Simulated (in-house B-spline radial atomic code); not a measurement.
**Pa⁴⁺: density, ELF and screening along the radius**

How do the shells of Pa⁴⁺ show in real space, and how much do the settings move them?

Program: in-house B-spline radial atomic code version 1. Level of theory: several methods, spin-polarised, as named in each step; spherical all-electron atom at the radial basis limit. These are calculated values, not measurements, unless marked.

## 1. What is computed

```
element       : protactinium (Z = 91)
charge        : +4
electrons     : 87
configuration : [Rn] 5f1
nucleus       : point (non-relativistic runs) or finite (X2C runs)
```

The outer shells:

[Rn] 5f1
```
[Rn] core
5f [↑ ][  ][  ][  ][  ][  ][  ]
```

Where spins are not typed, each open shell is filled with up spins first.

## 2. LDA (VWN5), non-rel.

The run's settings:

```ini
Z = 91
electrons = 87.0
configuration = [Rn] 5f1
hamiltonian = nr
method = lda,vwn
spin_polarised = True
```

Started as:

```console
python run_scf.py task.json out
```

The settings of every run stand in task.json; they run in order.

From the run's result record (rounded, not every field):

```text
{
  "status": "converged",
  "scf [iteration, energy, orbital gradient]": [
    [1, -24987.41963, 0.979],
    [2, -24992.3480701, 0.501],
    [3, -24998.4875785, 0.076],
    [4, -24998.6165022, 0.0211],
    [5, -24998.6244809, 0.00789],
    [6, -24998.6259534, 0.00169],
    [7, -24998.6260027, 0.000601],
    [8, -24998.6260103, 6.34e-06],
    [9, -24998.6260103, 6.68e-07]
  ],
  "energy [hartree]": {"total": -24998.6260103, "kinetic": 24991.6297495, "nuclear": -59191.7331823, "coulomb": 9617.66974905, "xc": -416.192326498},
  "orbitals [hartree, bohr; first row names the columns]": [
    ["name", "occ", "eps", "<r>", "<r^2>", "<1/r>", "r_max", "density_at_nucleus", "spin_orbit_zeta"],
    ["1s up", 1.0, -3607.7585, 0.016626, 0.00036924, 90.4, 0.01104, 236700.0, "-"],
    ["1s down", 1.0, -3607.7585, 0.016626, 0.00036924, 90.4, 0.01104, 236700.0, "-"],
    ["2s up", 1.0, -625.3097, 0.069614, 0.0056752, 21.424, 0.059753, 26550.0, "-"],
    ["2s down", 1.0, -625.30926, 0.069614, 0.0056752, 21.424, 0.059753, 26550.0, "-"],
    ["2p up", 3.0, -604.90679, 0.058698, 0.0041666, 21.475, 0.04623, "-", 64.282],
    ["2p down", 3.0, -604.90655, 0.058698, 0.0041666, 21.475, 0.04623, "-", 64.283],
    ["3s up", 1.0, -157.91757, 0.17352, 0.034277, 8.4228, 0.16167, 6123.0, "-"],
    ["3s down", 1.0, -157.91291, 0.17352, 0.034276, 8.4228, 0.16167, 6123.1, "-"],
    ["3p up", 3.0, -147.93605, 0.16457, 0.031278, 8.3897, 0.15146, "-", 14.462],
    ["3p down", 3.0, -147.93173, 0.16457, 0.031278, 8.3898, 0.15146, "-", 14.462],
    ["3d up", 5.0, -129.23064, 0.14266, 0.023689, 8.3403, 0.11805, "-", 2.4052],
    ["3d down", 5.0, -129.22736, 0.14266, 0.023689, 8.3404, 0.11805, "-", 2.4053],
    ["4s up", 1.0, -40.505297, 0.37143, 0.1551, 3.801, 0.35326, 1628.0, "-"],
    ["4s down", 1.0, -40.502718, 0.37142, 0.1551, 3.801, 0.35326, 1628.0, "-"],
    ["4p up", 3.0, -35.923729, 0.37104, 0.15587, 3.7254, 0.34998, "-", 3.6974],
    ["4p down", 3.0, -35.921039, 0.37103, 0.15586, 3.7255, 0.34999, "-", 3.6974],
    ["4d up", 5.0, -27.374314, 0.36779, 0.15533, 3.5738, 0.33759, "-", 0.55839],
    ["4d down", 5.0, -27.371287, 0.36778, 0.15532, 3.5738, 0.33759, "-", 0.5584],
    ["5s up", 1.0, -9.8911592, 0.76975, 0.66121, 1.7582, 0.72971, 412.33, "-"],
    ["5s down", 1.0, -9.87285, 0.76936, 0.66057, 1.7594, 0.72945, 412.98, "-"],
    ["5p up", 3.0, -8.1340751, 0.80365, 0.72379, 1.669, 0.75322, "-", 0.87298],
    ["5p down", 3.0, -8.1146432, 0.80321, 0.72303, 1.6702, 0.75289, "-", 0.87455],
    ["4f up", 7.0, -15.549355, 0.35604, 0.14815, 3.3314, 0.28709, "-", 0.11334],
    ["4f down", 7.0, -15.545134, 0.35601, 0.14812, 3.3315, 0.2871, "-", 0.11335],
    ["5d up", 5.0, -5.0729866, 0.89666, 0.91092, 1.4686, 0.81332, "-", 0.10839],
    ["5d down", 5.0, -5.0513726, 0.89617, 0.91006, 1.4698, 0.81279, "-", 0.10863],
    ["6s up", 1.0, -2.5669756, 1.6566, 3.0494, 0.78138, 1.5418, 86.737, "-"],
    ["6s down", 1.0, -2.5502236, 1.6606, 3.0643, 0.77899, 1.5439, 86.03, "-"],
    ["6p up", 3.0, -2.0420203, 1.8214, 3.6958, 0.70601, 1.6743, "-", 0.16376],
    ["6p down", 3.0, -2.0280596, 1.827, 3.7188, 0.70323, 1.6778, "-", 0.162],
    ["5f up", 1.0, -1.664119, 1.2659, 1.8888, 1.0253, 1.0188, "-", 0.011082]
  ],
  "sum_r [bohr^k]": {"-1": 650.4586, "1": 45.76909, "2": 50.41611},
  "density_at_nucleus [bohr^-3]": 543010.7,
  "spin_density_at_nucleus [bohr^-3]": -0.105598,
  "mass_velocity [hartree]": -5887.741,
  "darwin [hartree]": 4133.332,
  "radius_at_0.001 [bohr]": 3.533,
  "radius_enclosing_fraction [bohr]": {"0.5": 0.3356, "0.9": 1.276, "0.99": 2.51},
  "slater [hartree]": {
    "F0(6p up,6p up)": 0.49335,
    "F2(6p up,6p up)": 0.27229,
    "F0(6p up,6p down)": 0.4926,
    "F2(6p up,6p down)": 0.27191,
    "F0(6p up,5f up)": 0.56029,
    "F2(6p up,5f up)": 0.24679,
    "G2(6p up,5f up)": 0.14955,
    "G4(6p up,5f up)": 0.11397,
    "F0(6p down,6p down)": 0.49185,
    "F2(6p down,6p down)": 0.27155,
    "F0(6p down,5f up)": 0.55902,
    "F2(6p down,5f up)": 0.24586,
    "F0(5f up,5f up)": 0.71525,
    "F2(5f up,5f up)": 0.36178,
    "F4(5f up,5f up)": 0.23745,
    "F6(5f up,5f up)": 0.17464
  }
}
```

Wall time 0.3 s (1 thread, shared host).

radius_at_0.001 is where the density falls to 0.001 electrons per bohr³.

The record's radial tables, every 2nd point:

```tsv
r (bohr)	4πr²n (1/bohr)	ELF	screened charge r·V (e)	reduced gradient s	4πr²(n↑−n↓)
0.00303	36.12	0.9982	89.05	0.4315	-0.00001
0.00470	64.25	0.9959	88.02	0.4743	-0.00001
0.00727	97.12	0.9859	86.51	0.5427	-0.00002
0.0113	117.3	0.9148	84.30	0.6398	-0.00003
0.0174	112.4	0.5441	81.28	0.6657	-0.00006
0.0270	116.7	0.3546	76.98	0.3715	-0.0002145
0.0418	159.6	0.6732	71.16	0.2913	-0.0005956
0.0648	158.1	0.5577	63.67	0.4302	0.0008156
0.100	149.8	0.4525	54.62	0.2357	0.02417
0.155	149.7	0.6432	44.13	0.3866	0.1282
0.241	107.0	0.3776	33.11	0.1968	0.2274
0.373	103.3	0.7105	22.75	0.4050	0.04265
0.577	38.98	0.2842	15.08	0.3892	0.1860
0.893	28.03	0.6714	9.281	0.5178	0.8715
1.38	10.21	0.3353	5.913	0.5288	0.7094
2.14	4.357	0.7852	4.297	1.002	0.1482
3.32	0.2843	0.1814	4.008	4.255	0.004393
5.14	0.001105	0.0001938	4.000	39.45	0.00001
```

## 3. PBE, non-rel.

The run's settings:

```ini
Z = 91
electrons = 87.0
configuration = [Rn] 5f1
hamiltonian = nr
method = pbe,pbe
spin_polarised = True
```

Result record:

```text
{
  "status": "converged",
  "scf [iteration, energy, orbital gradient]": [
    [1, -24997.3061882, 1.19],
    [2, -25002.3825713, 0.489],
    [3, -25008.3872843, 0.0799],
    [4, -25008.5155336, 0.0251],
    [5, -25008.5230472, 0.00673],
    [6, -25008.5244336, 0.00174],
    [7, -25008.5244958, 0.000619],
    [8, -25008.5245023, 2.56e-05],
    [9, -25008.5245023, 7.68e-07]
  ],
  "energy [hartree]": {"total": -25008.5245023, "kinetic": 25003.5041914, "nuclear": -59204.2093555, "coulomb": 9618.34373437, "xc": -426.163072524},
  "orbitals [hartree, bohr; first row names the columns]": [
    ["name", "occ", "eps", "<r>"],
    ["1s up", 1.0, -3609.9365, 0.016619],
    ["1s down", 1.0, -3609.9365, 0.016619],
    ["2s up", 1.0, -625.59524, 0.069588],
    ["2s down", 1.0, -625.59499, 0.069588],
    ["2p up", 3.0, -605.03205, 0.058688],
    ["2p down", 3.0, -605.03193, 0.058688],
    ["3s up", 1.0, -157.97719, 0.17343],
    ["3s down", 1.0, -157.97223, 0.17343],
    ["3p up", 3.0, -147.95222, 0.16452],
    ["3p down", 3.0, -147.9477, 0.16452],
    ["3d up", 5.0, -129.22762, 0.14263],
    ["3d down", 5.0, -129.22436, 0.14263],
    ["4s up", 1.0, -40.550202, 0.37102],
    ["4s down", 1.0, -40.54839, 0.37101],
    ["4p up", 3.0, -35.947963, 0.37071],
    ["4p down", 3.0, -35.946019, 0.37071],
    ["4d up", 5.0, -27.377666, 0.36758],
    ["4d down", 5.0, -27.375282, 0.36757],
    ["5s up", 1.0, -9.8972775, 0.76979],
    ["5s down", 1.0, -9.8782646, 0.76929],
    ["5p up", 3.0, -8.1354374, 0.80367],
    ["5p down", 3.0, -8.1149565, 0.80309],
    ["4f up", 7.0, -15.53434, 0.35596],
    ["4f down", 7.0, -15.530459, 0.35593],
    ["5d up", 5.0, -5.0689747, 0.89639],
    ["5d down", 5.0, -5.0455814, 0.89573],
    ["6s up", 1.0, -2.5584873, 1.659],
    ["6s down", 1.0, -2.540523, 1.6636],
    ["6p up", 3.0, -2.0349261, 1.8229],
    ["6p down", 3.0, -2.0202442, 1.8291],
    ["5f up", 1.0, -1.6551452, 1.2666]
  ],
  "sum_r [bohr^k]": {"-1": 650.5957, "1": 45.77539, "2": 50.44747}
}
```

It took 0.16 s on 1 thread, shared host.

The record's radial tables, every 4th point:

```tsv
r (bohr)	4πr²n (1/bohr)	ELF	screened charge r·V (e)	reduced gradient s	4πr²(n↑−n↓)
0.00303	36.16	0.9982	89.05	0.4316	-0.00001
0.00727	97.19	0.9859	86.51	0.5428	-0.00002
0.0174	112.3	0.5437	81.28	0.6660	-0.00008
0.0418	159.7	0.6735	71.15	0.2912	-0.0007256
0.100	149.8	0.4525	54.61	0.2353	0.02357
0.241	106.9	0.3771	33.11	0.1959	0.2272
0.577	38.84	0.2823	15.08	0.3883	0.1813
1.38	10.15	0.3315	5.917	0.5257	0.7128
3.32	0.2860	0.1823	4.009	4.203	0.004281
```

## 4. Hartree-Fock, non-rel.

The run's settings:

```ini
Z = 91
electrons = 87.0
configuration = [Rn] 5f1
hamiltonian = nr
method = hf
spin_polarised = True
```

Result record:

```text
{
  "status": "converged",
  "scf [iteration, energy, orbital gradient]": [
    [1, -24993.4833184, 1.28],
    [2, -25001.5287243, 0.382],
    [3, -25004.443547, 0.065],
    [4, -25004.5928189, 0.0262],
    [5, -25004.603558, 0.00905],
    [6, -25004.6055211, 0.00212],
    [7, -25004.6055596, 0.000414],
    [8, -25004.605563, 7.58e-05],
    [9, -25004.605563, 1.11e-05],
    [10, -25004.605563, 1.95e-06],
    [11, -25004.605563, 7.21e-08]
  ],
  "energy [hartree]": {"total": -25004.605563, "kinetic": 25004.6055606, "nuclear": -59203.6553894, "coulomb": 9616.39302192, "exact_exchange": -421.948756196},
  "orbitals [hartree, bohr; first row names the columns]": [
    ["name", "occ", "eps", "<r>"],
    ["1s up", 1.0, -3634.8721, 0.016618],
    ["1s down", 1.0, -3634.8721, 0.016618],
    ["2s up", 1.0, -636.35045, 0.069557],
    ["2s down", 1.0, -636.35005, 0.069556],
    ["2p up", 3.0, -614.70139, 0.058721],
    ["2p down", 3.0, -614.70128, 0.058721],
    ["3s up", 1.0, -163.37529, 0.17318],
    ["3s down", 1.0, -163.36617, 0.17318],
    ["3p up", 3.0, -152.8165, 0.16447],
    ["3p down", 3.0, -152.80697, 0.16447],
    ["3d up", 5.0, -133.34344, 0.14276],
    ["3d down", 5.0, -133.33383, 0.14275],
    ["4s up", 1.0, -43.440946, 0.36928],
    ["4s down", 1.0, -43.437728, 0.36927],
    ["4p up", 3.0, -38.534829, 0.36923],
    ["4p down", 3.0, -38.53128, 0.36922],
    ["4d up", 5.0, -29.46089, 0.36631],
    ["4d down", 5.0, -29.456289, 0.36628],
    ["5s up", 1.0, -11.090215, 0.76986],
    ["5s down", 1.0, -11.053753, 0.76908],
    ["5p up", 3.0, -9.1137648, 0.80416],
    ["5p down", 3.0, -9.0707112, 0.80316],
    ["4f up", 7.0, -16.883158, 0.35536],
    ["4f down", 7.0, -16.870913, 0.3554],
    ["5d up", 5.0, -5.6114459, 0.89812],
    ["5d down", 5.0, -5.5492885, 0.89659],
    ["6s up", 1.0, -2.9087136, 1.6779],
    ["6s down", 1.0, -2.8841013, 1.684],
    ["6p up", 3.0, -2.2373075, 1.8357],
    ["6p down", 3.0, -2.2164722, 1.8443],
    ["5f up", 1.0, -1.9137348, 1.2493]
  ],
  "sum_r [bohr^k]": {"-1": 650.5896, "1": 45.86338, "2": 50.81035}
}
```

Run time: 0.43 s. Hardware: 1 thread, shared host.

Fields along the radius, from the same record (one point in 4):

```tsv
r (bohr)	4πr²n (1/bohr)	ELF	screened charge r·V (e)	reduced gradient s	4πr²(n↑−n↓)
0.00304	36.33	0.9982	89.05	0.4316	0.00000
0.00729	97.41	0.9858	86.50	0.5432	-0.00001
0.0175	112.2	0.5370	81.23	0.6650	-0.00009
0.0420	160.1	0.6765	71.08	0.2924	-0.001364
0.101	150.5	0.4605	54.39	0.2316	0.02268
0.242	107.0	0.3798	33.01	0.1910	0.2294
0.581	38.29	0.2807	15.00	0.3785	0.1810
1.39	9.941	0.3275	5.904	0.5250	0.7208
3.35	0.2775	0.1883	4.008	4.288	0.0009568
```

## 5. RPBE, non-rel.

The run's settings:

```ini
Z = 91
electrons = 87.0
configuration = [Rn] 5f1
hamiltonian = nr
method = rpbe,pbe
spin_polarised = True
```

Result record:

```text
{
  "status": "converged",
  "scf [iteration, energy, orbital gradient]": [
    [1, -24997.7565702, 1.22],
    [2, -25002.8637706, 0.487],
    [3, -25008.8395649, 0.0817],
    [4, -25008.9666952, 0.0266],
    [5, -25008.9741348, 0.00635],
    [6, -25008.9754871, 0.00177],
    [7, -25008.9755532, 0.000643],
    [8, -25008.97556, 3.51e-05],
    [9, -25008.97556, 1.07e-06],
    [10, -25008.97556, 8.73e-08]
  ],
  "energy [hartree]": {"total": -25008.97556, "kinetic": 25003.9553697, "nuclear": -59204.7153638, "coulomb": 9618.40421059, "xc": -426.619776503},
  "orbitals [hartree, bohr; first row names the columns]": [
    ["name", "occ", "eps", "<r>"],
    ["1s up", 1.0, -3610.0267, 0.016618],
    ["1s down", 1.0, -3610.0267, 0.016618],
    ["2s up", 1.0, -625.60955, 0.069586],
    ["2s down", 1.0, -625.60932, 0.069586],
    ["2p up", 3.0, -605.01727, 0.058689],
    ["2p down", 3.0, -605.01717, 0.058689],
    ["3s up", 1.0, -157.97969, 0.17343],
    ["3s down", 1.0, -157.97471, 0.17343],
    ["3p up", 3.0, -147.94748, 0.16452],
    ["3p down", 3.0, -147.94294, 0.16452],
    ["3d up", 5.0, -129.22439, 0.14263],
    ["3d down", 5.0, -129.22114, 0.14263],
    ["4s up", 1.0, -40.552565, 0.37098],
    ["4s down", 1.0, -40.550842, 0.37097],
    ["4p up", 3.0, -35.947666, 0.37068],
    ["4p down", 3.0, -35.945806, 0.37068],
    ["4d up", 5.0, -27.376497, 0.36755],
    ["4d down", 5.0, -27.374183, 0.36754],
    ["5s up", 1.0, -9.8971636, 0.76981],
    ["5s down", 1.0, -9.8782674, 0.76929],
    ["5p up", 3.0, -8.1347894, 0.80368],
    ["5p down", 3.0, -8.1143284, 0.80306],
    ["4f up", 7.0, -15.53202, 0.35594],
    ["4f down", 7.0, -15.528178, 0.35592],
    ["5d up", 5.0, -5.0680284, 0.89634],
    ["5d down", 5.0, -5.0443718, 0.89559],
    ["6s up", 1.0, -2.5573183, 1.6591],
    ["6s down", 1.0, -2.5388799, 1.6642],
    ["6p up", 3.0, -2.0338939, 1.8226],
    ["6p down", 3.0, -2.0190519, 1.8292],
    ["5f up", 1.0, -1.6536819, 1.2667]
  ],
  "sum_r [bohr^k]": {"-1": 650.6013, "1": 45.7737, "2": 50.44215}
}
```

Wall time 0.17 s (1 thread, shared host).

Fields along the radius, from the same record (one point in 4):

```tsv
r (bohr)	4πr²n (1/bohr)	ELF	screened charge r·V (e)	reduced gradient s	4πr²(n↑−n↓)
0.00303	36.16	0.9982	89.05	0.4315	0.00000
0.00727	97.20	0.9859	86.51	0.5428	0.00000
0.0174	112.3	0.5437	81.28	0.6661	-0.00005
0.0418	159.7	0.6736	71.15	0.2912	-0.0007058
0.100	149.8	0.4525	54.61	0.2353	0.02343
0.241	106.9	0.3771	33.11	0.1958	0.2271
0.577	38.82	0.2820	15.08	0.3882	0.1810
1.38	10.14	0.3307	5.917	0.5247	0.7159
3.32	0.2871	0.1829	4.009	4.153	0.004113
```

## 6. LDA (VWN5), X2C

The run's settings:

```ini
Z = 91
electrons = 87.0
configuration = [Rn] 5f1
hamiltonian = x2c
method = lda,vwn
spin_polarised = True
nucleus = fermi
rms_radius = 5.699522479557397
mass_number = 231
atomic_mass = 231.0358825
speed_of_light = 137.035999084
```

Result record:

```text
{
  "status": "converged",
  "scf [iteration, energy, orbital gradient]": [
    [1, -27190.9551511, 1.39],
    [2, -27195.6067752, 0.259],
    [3, -27196.9843622, 0.0649],
    [4, -27197.0810537, 0.021],
    [5, -27197.0887993, 0.00829],
    [6, -27197.0904955, 0.00141],
    [7, -27197.090531, 0.000332],
    [8, -27197.0905346, 2.75e-05],
    [9, -27197.0905346, 1.74e-06],
    [10, -27197.0905346, 4.14e-08]
  ],
  "energy [hartree]": {"total": -27197.0905346, "kinetic": 33108.1365643, "nuclear": -69931.788175, "coulomb": 10085.6723655, "xc": -459.11128935},
  "orbitals [hartree, bohr; first row names the columns]": [
    ["name", "occ", "eps", "<r>"],
    ["1s up", 1.0, -4128.5754, 0.012954],
    ["1s down", 1.0, -4128.5755, 0.012954],
    ["2s up", 1.0, -769.66173, 0.0573],
    ["2s down", 1.0, -769.6616, 0.0573],
    ["2p up", 3.0, -647.70164, 0.053308],
    ["2p down", 3.0, -647.70153, 0.053307],
    ["3s up", 1.0, -194.67152, 0.14974],
    ["3s down", 1.0, -194.66827, 0.14974],
    ["3p up", 3.0, -160.52342, 0.15314],
    ["3p down", 3.0, -160.52011, 0.15313],
    ["3d up", 5.0, -128.07389, 0.1402],
    ["3d down", 5.0, -128.07123, 0.14019],
    ["4s up", 1.0, -50.250035, 0.32615],
    ["4s down", 1.0, -50.247578, 0.32615],
    ["4p up", 3.0, -39.002586, 0.34941],
    ["4p down", 3.0, -39.000317, 0.34941],
    ["4d up", 5.0, -26.854539, 0.36455],
    ["4d down", 5.0, -26.852085, 0.36454],
    ["5s up", 1.0, -12.17077, 0.68257],
    ["5s down", 1.0, -12.159042, 0.68227],
    ["5p up", 3.0, -8.6785817, 0.76483],
    ["5p down", 3.0, -8.66348, 0.76439],
    ["4f up", 7.0, -14.209581, 0.36255],
    ["4f down", 7.0, -14.206093, 0.36252],
    ["5d up", 5.0, -4.8041686, 0.90429],
    ["5d down", 5.0, -4.7850844, 0.90366],
    ["6s up", 1.0, -2.9969776, 1.4787],
    ["6s down", 1.0, -2.9764574, 1.4807],
    ["6p up", 3.0, -2.1043967, 1.7595],
    ["6p down", 3.0, -2.0877361, 1.764],
    ["5f up", 1.0, -1.4112578, 1.384]
  ],
  "sum_r [bohr^k]": {"-1": 808.2764, "1": 44.45663, "2": 47.42541}
}
```

It took 0.24 s on 1 thread, shared host.

The record's radial tables, every 4th point:

```tsv
r (bohr)	4πr²n (1/bohr)	ELF	screened charge r·V (e)	reduced gradient s	4πr²(n↑−n↓)
0.00300	97.30	0.9981	88.72	0.7270	-0.00005
0.00718	139.7	0.9636	86.00	0.7369	-0.00007
0.0172	114.5	0.3374	80.63	0.6053	-0.0001668
0.0411	178.1	0.7437	70.49	0.3707	-0.0008597
0.0982	157.5	0.5278	54.21	0.2011	0.01750
0.235	107.0	0.3976	33.19	0.1702	0.1898
0.562	42.31	0.3372	15.09	0.3976	0.09507
1.34	11.41	0.4186	5.868	0.5356	0.7433
3.21	0.2990	0.1156	4.009	4.106	0.01993
```

## 7. Results

| run | total energy (hartree) | highest level (eV) | radius holding 50 / 90 / 99 % (bohr) | radius at n = 0.001 (bohr) | ELF minima on the full grid (bohr) |
| --- | --- | --- | --- | --- | --- |
| LDA (VWN5), non-rel. | -24998.6260 | -45.283 | 0.336 / 1.28 / 2.51 | 3.53 | 0.027, 0.081, 0.24, 0.58, 1.4 |
| PBE, non-rel. | -25008.5245 | -45.039 | 0.336 / 1.28 / 2.51 | 3.54 | 0.027, 0.081, 0.24, 0.58, 1.4 |
| Hartree-Fock, non-rel. | -25004.6056 | -52.075 | 0.336 / 1.28 / 2.53 | 3.55 | 0.027, 0.081, 0.24, 0.58, 1.4 |
| RPBE, non-rel. | -25008.9756 | -44.999 | 0.336 / 1.28 / 2.51 | 3.54 | 0.027, 0.081, 0.24, 0.58, 1.4 |
| LDA (VWN5), X2C | -27197.0905 | -38.402 | 0.328 / 1.25 / 2.42 | 3.46 | 0.021, 0.079, 0.19, 0.56, 1.1 |

What this shows: In the first run ELF has 5 minima on the grid, which mark the borders between shells. On the record's full grid the screened charge (r times the electrostatic potential) falls from 90.9 near the nucleus to 4.00 at 6.4 bohr; far out it tends to the net charge, 4. The radius that holds 99 % of the electrons runs from 2.42 bohr (LDA (VWN5), X2C) to 2.53 bohr (Hartree-Fock, non-rel.). The grid is coarse (about 24 % a step), so the places of minima are rough. For X2C runs ELF uses the non-relativistic kinetic energy density, and the fields carry no picture-change correction.

Members of this set that are not shown: 4 used exact exchange with fractional occupations of an open shell, which is unsound here.
